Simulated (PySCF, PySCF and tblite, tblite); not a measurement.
# C₄H₆NO₂−: conformers and averaged spectra, part 2 of 2

PySCF and tblite. Atoms count from 0.

### Step 8. Couplings, conformer 2: B3LYP/6-31G*+pcJ-1

The job: settings as JSON, then the geometry in Å.

```
{"job": {"xc": "B3LYP", "basis": {"default": "6-31G*", "H": "pcJ-1"}, "nuclei": ["H", "F", "P", "Si", "B"], "kind": "j"}, "charge": -1, "multiplicity": 1}
C     -0.619739    -1.291253    -0.520361
C     -0.036294     0.112150    -0.447115
C      1.125086     0.226834     0.416032
N      2.161591     0.899992     0.104893
C     -1.204246     1.060818     0.268289
O     -1.618515     0.624483     1.334757
O     -1.503710     2.045422    -0.391202
H     -0.923817    -1.606862     0.476736
H      0.106348    -2.007034    -0.915863
H     -1.499439    -1.298511    -1.163149
H      0.156651     0.536851    -1.433445
H      1.002056    -0.266709     1.395223
H      2.849638     0.964306     0.857476
```

Log:

```text
coarse grid: 11304 points
cycle   1  E = -361.0467728415  dE =  1.044e+00  |g| = 1.176e+00  |ddm| = 3.441e+00
cycle   2  E = -360.4203349711  dE =  6.264e-01  |g| = 2.100e+00  |ddm| = 3.597e+00
cycle   3  E = -361.3009771519  dE = -8.806e-01  |g| = 2.988e-01  |ddm| = 2.843e+00
cycle   4  E = -361.3211487211  dE = -2.017e-02  |g| = 1.220e-01  |ddm| = 4.389e-01
cycle   5  E = -361.3230720987  dE = -1.923e-03  |g| = 7.842e-02  |ddm| = 1.450e-01
cycle   6  E = -361.3242856467  dE = -1.214e-03  |g| = 1.066e-02  |ddm| = 7.305e-02
cycle   7  E = -361.3243085388  dE = -2.289e-05  |g| = 3.423e-03  |ddm| = 1.273e-02
cycle   8  E = -361.3243113403  dE = -2.801e-06  |g| = 9.149e-04  |ddm| = 4.282e-03
final grid: 110472 points
cycle   9  E = -361.2658253085  dE = -2.482e-05  |g| = 5.854e-03  |ddm| = 1.999e-02
cycle  10  E = -361.2658182476  dE =  7.061e-06  |g| = 8.004e-03  |ddm| = 1.281e-02
cycle  11  E = -361.2658336046  dE = -1.536e-05  |g| = 1.474e-03  |ddm| = 8.090e-03
cycle  12  E = -361.2658340122  dE = -4.076e-07  |g| = 2.313e-04  |ddm| = 1.305e-03
cycle  13  E = -361.2658340182  dE = -6.023e-09  |g| = 1.741e-04  |ddm| = 3.653e-04
cycle  14  E = -361.2658340241  dE = -5.944e-09  |g| = 3.969e-05  |ddm| = 1.625e-04
cycle  15  E = -361.2658340244  dE = -2.899e-10  |g| = 1.276e-05  |ddm| = 4.056e-05
converged SCF energy = -361.2658340244

Indirect spin-spin couplings (Hz)
  i      j    bonds     total        FC       PSO       DSO        SD
  7 H    8 H    2    -11.342   -10.945     1.990    -2.387         -
  7 H    9 H    2    -14.343   -13.976     1.865    -2.233         -
  7 H   10 H    3     13.286    14.090     1.806    -2.610         -
  7 H   11 H    4      0.331    -0.234    -1.117     1.682         -
  7 H   12 H    5     -0.340     0.017     0.671    -1.028         -
  8 H    9 H    2    -11.126   -10.719     2.060    -2.467         -
  8 H   10 H    3      2.294     2.409     0.426    -0.541         -
  8 H   11 H    4     -0.218    -0.221     0.131    -0.129         -
  9 H   10 H    3      4.195     4.131     0.120    -0.056         -
  9 H   11 H    4     -0.699    -0.273     1.082    -1.508         -
 10 H   11 H    3      8.941     9.944     1.723    -2.726         -
 10 H   12 H    4     -1.164    -0.318     1.296    -2.142         -
 11 H   12 H    3     17.678    18.324    -0.266    -0.380         -
```

Run time: 15 s. Hardware: 1 thread of Arm Neoverse V1, shared host; peak memory 0.81 GiB.

In short: HOMO -0.60 eV, LUMO 4.44 eV.

### Step 9. Averages: properties at wB97X-D/pcSseg-1 in cyclohexane

The job: settings as JSON, then the geometry in Å.

```
{"job": {"study": "conf", "smiles": "[H]/N=C/[C@@H](C)C(=O)[O-]", "search": {"seed": 1694, "n_embed": 90, "ff_keep": 18, "window": 3.0, "nmax": 10, "temps": [220, 260, 298.15, 340, 380], "t_ref": 298.15, "order": 0.001}, "level": {"nmr": {"xc": "wB97X-D", "basis": "pcSseg-1", "solvent": "cyclohexane"}, "sp": {"xc": "B3LYP", "basis": "def2-SVP", "solvent": "cyclohexane"}, "j": {"xc": "B3LYP", "basis": {"default": "6-31G*", "H": "pcJ-1"}, "nuclei": ["H", "F", "P", "Si", "B"]}}, "kind": "conf"}, "charge": -1, "multiplicity": 1}
C     -0.763395    -1.258049    -0.050498
C     -0.183227     0.068246    -0.500293
C      1.204571     0.279292    -0.125838
N      1.838221    -0.473138     0.684962
C     -0.994578     1.351548     0.200221
O     -1.656993     1.058866     1.182460
O     -0.820472     2.407767    -0.395638
H     -0.222439    -2.091081    -0.502420
H     -1.816692    -1.322107    -0.319343
H     -0.674829    -1.330009     1.029250
H     -0.332814     0.249381    -1.568375
H      1.642852     1.194125    -0.560950
H      2.775407    -0.134354     0.908735
```

Log:

```text
conformer  sym    E(xTB)   E(DFT)   G(298.15 K)  weight  dipole/D
    1     C1      0.182    0.000    0.000   0.9793    5.020
    2     C1      0.000    1.969    2.286   0.0207    5.544

mean shielding (ppm) by class
class atoms           220 K      260 K   298.15 K      340 K      380 K
  0 C  0            172.135    172.105    172.066    172.014    171.956
  1 C  1            123.775     123.76    123.741    123.716    123.688
  2 C  2             -1.744     -1.756     -1.772     -1.793     -1.816
  3 N  3             -45.21    -45.237    -45.273    -45.321    -45.374
  4 C  4             20.487      20.47     20.447     20.416     20.383
  5 O  5,6           20.412     20.428     20.448     20.476     20.507
  6 H  7,8,9         30.811     30.808     30.805     30.801     30.797
  7 H  10            28.934     28.936     28.939     28.944     28.948
  8 H  11            23.091     23.094     23.099     23.104     23.111
  9 H  12             22.73      22.73      22.73     22.729     22.729
```

The search (ETKDG and KDG, MMFF94s, GFN2-xTB) embedded 90 structures, kept 3 distinct ones after the force field and 2 after xTB; 2 were carried on (window 3.0 kcal/mol at the search's own energies). Energies: B3LYP/def2-SVP in cyclohexane with D3(BJ).

Conformer by conformer (298 K):

```csv
no.,group,mirror pair,ΔE xTB,ΔE DFT,ΔG,weight (%),C0–C1–C2–N3 (°),C0–C1–C4–O5 (°),"A, B, C (GHz)"
1,C1,no,0.18,0.00,0.00,97.9,-10,18,"4.04, 2.13, 1.75"
2,C1,no,0.00,1.97,2.29,2.1,138,53,"3.60, 2.15, 1.75"
```

Energies in kcal/mol. ΔG holds xTB vibrations and rotation, symmetry numbers and mirror pairs.

Weights (%) by temperature:

```csv
no.,220 K,260 K,298 K,340 K,380 K
1,99.4,98.8,97.9,96.8,95.6
2,0.6,1.2,2.1,3.2,4.4
```

How the weights hang on the way they are made:

```csv
scheme,1,2
DFT free energy,98,2
"DFT energy, symmetry counted",97,3
DFT energy alone,97,3
"xTB energy, symmetry counted",42,58
xTB free energy,56,44
lowest conformer only,100,0
equal weights,50,50
conformers found from three starts alone,0,100
```

Shifts against references run at the same level ($^{1}$H TMS 31.82, $^{13}$C TMS 187.4 ppm of shielding), by class of atoms, at 298 K:

```csv
atoms,environment,no. 1,no. 2,average
C2,"carbon bonded to C, N, H",189.2,191.0,189.2
C4,"carbon bonded to C, 2 O",166.9,169.6,167.0
C1,"carbon bonded to 3 C, H",63.6,65.9,63.7
C0,"carbon bonded to C, 3 H",15.3,19.9,15.4
H12,hydrogen on a nitrogen bonded to C,9.09,9.13,9.09
H11,"hydrogen on a carbon bonded to C, N",8.73,8.23,8.72
H10,hydrogen on a carbon bonded to 3 C,2.89,2.52,2.88
"H7, H8, H9",hydrogen on a carbon bonded to C,1.01,1.36,1.02
N3,"nitrogen bonded to C, H",-45.2 (σ),-49.4 (σ),-45.3 (σ)
"O5, O6",oxygen bonded to C,20.4 (σ),22.9 (σ),20.4 (σ)
```

Couplings (Hz, B3LYP/6-31G*+pcJ-1; one pair named for each class), from conformers that hold 100 % of the weight:

```csv
pair,bonds,no. 1,no. 2,average
H7–H8,2,-12.2,-12.3,-12.2
H11–H12,3,18.0,17.7,18.0
H7–H10,3,6.4,6.6,6.4
H10–H11,3,3.9,8.9,4.0
H10–H12,4,-2.1,-1.2,-2.1
H7–H11,4,-0.8,-0.2,-0.8
```

Effective distances for nuclear Overhauser effects, ⟨r⁻⁶⟩^(−1/6) over all pairs of two classes (Å): H11···H12 2.28; H10···H11 2.42; H7···H10 2.64; H7···H11 3.83; H7···H12 3.95; H10···H12 3.98.

### Step 10. Results

The summary covers parts 1 to 2.

| quantity | value |
| --- | --- |
| conformers | 2; the first in weight is no. 1 (C1), 98 % at 298 K |
| averaged $^{13}$C shifts (wB97X-D/pcSseg-1 in cyclohexane) | 189.2, 167.0, 63.7, 15.4 ppm |
| averaged $^{1}$H shifts (wB97X-D/pcSseg-1 in cyclohexane) | 9.09, 8.72, 2.88, 1.02 ppm |

What this shows: Conformer 1 leads with 98 % at 298 K, and its share goes from 99 % at 220 K to 96 % at 380 K. xTB puts no. 2 lowest, DFT no. 1. Among vicinal couplings, H10–H11 differs most between the conformers listed (3.9 for no. 1, 8.9 for no. 2; average 4.0 Hz). Protons on O, N, S or Se exchange and bind to solvent, so their values hold for the lone molecule only.
